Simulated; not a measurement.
## C₂H₅NOSi, SMILES C1=N[SiH2]OC1: vertical energies of changing the electron count, step by step

With the DFT code, driven from Python.

The cells in order, each with its output:

In [1]:
```python
import dft as az
```

In [2]:
```python
SETTINGS = {
    'basis': 'def2-TZVP',
    'functional': 'HF',
}
```

In [3]:
```python
def total_energy(molecule, charge=0, unpaired=0):
    calc = molecule.calculation().basis(gaussian=SETTINGS['basis']).functional(SETTINGS['functional'])
    if charge:
        calc = calc.charge(charge)
    if unpaired:
        calc = calc.spin('collinear', total=unpaired)
    return calc.run().report['free_energy_ev']
```

In [4]:
```python
c2h5nosi = (
    az.Crystal.molecule()
    .atom('C', (-0.4747, 0.7208, 0.7531))
    .atom('N', (-0.5551, -0.4256, 1.252))
    .atom('Si', (0.1994, -1.4389, 0.0477))
    .atom('O', (0.6448, -0.2529, -1.0754))
    .atom('C', (0.1061, 0.9893, -0.6302))
    .atom('H', (-0.9516, 1.6454, 1.2733))
    .atom('H', (1.5062, -2.0025, 0.6234))
    .atom('H', (-0.693, -2.4069, -0.4831))
    .atom('H', (0.9408, 1.7176, -0.4783))
    .atom('H', (-0.6399, 1.4025, -1.2796))
)
```

In [5]:
```python
# total-energy differences at one geometry
parent = total_energy(c2h5nosi, 0, 0)
cation = total_energy(c2h5nosi, 1, 1)
print(f'E(N)   = {parent:.5f} eV')
print(f'E(N-1) = {cation:.5f} eV  (1 unpaired)')
print(f'vertical ionisation energy {cation - parent:.3f} eV')
```
```text
E(N)   = -13524.41607 eV
E(N-1) = -13515.60388 eV  (1 unpaired)
vertical ionisation energy 8.812 eV
```

At this unrelaxed geometry removing an electron costs 8.81 eV.

What to keep in mind:
- Total energies depend on the basis set; only differences at equal settings carry meaning.
- The geometry is a force-field or estimated start, not a minimum of this method, and the basis set is short of its limit. All parts are taken at fixed geometry, without zero-point energy. At an unrelaxed start these energies can be a whole eV from those at the minimum, and a small affinity can change sign.
- The expectation value of S² is noticeably off S(S+1) in at least one run, so that state is spin-contaminated.
- Hartree-Fock leaves correlation out, so bond, atomisation and ionisation energies come out well too low.
- It ran for 48 s on 1 thread of Arm Neoverse V1, on a shared host, peak memory 0.73 GiB.
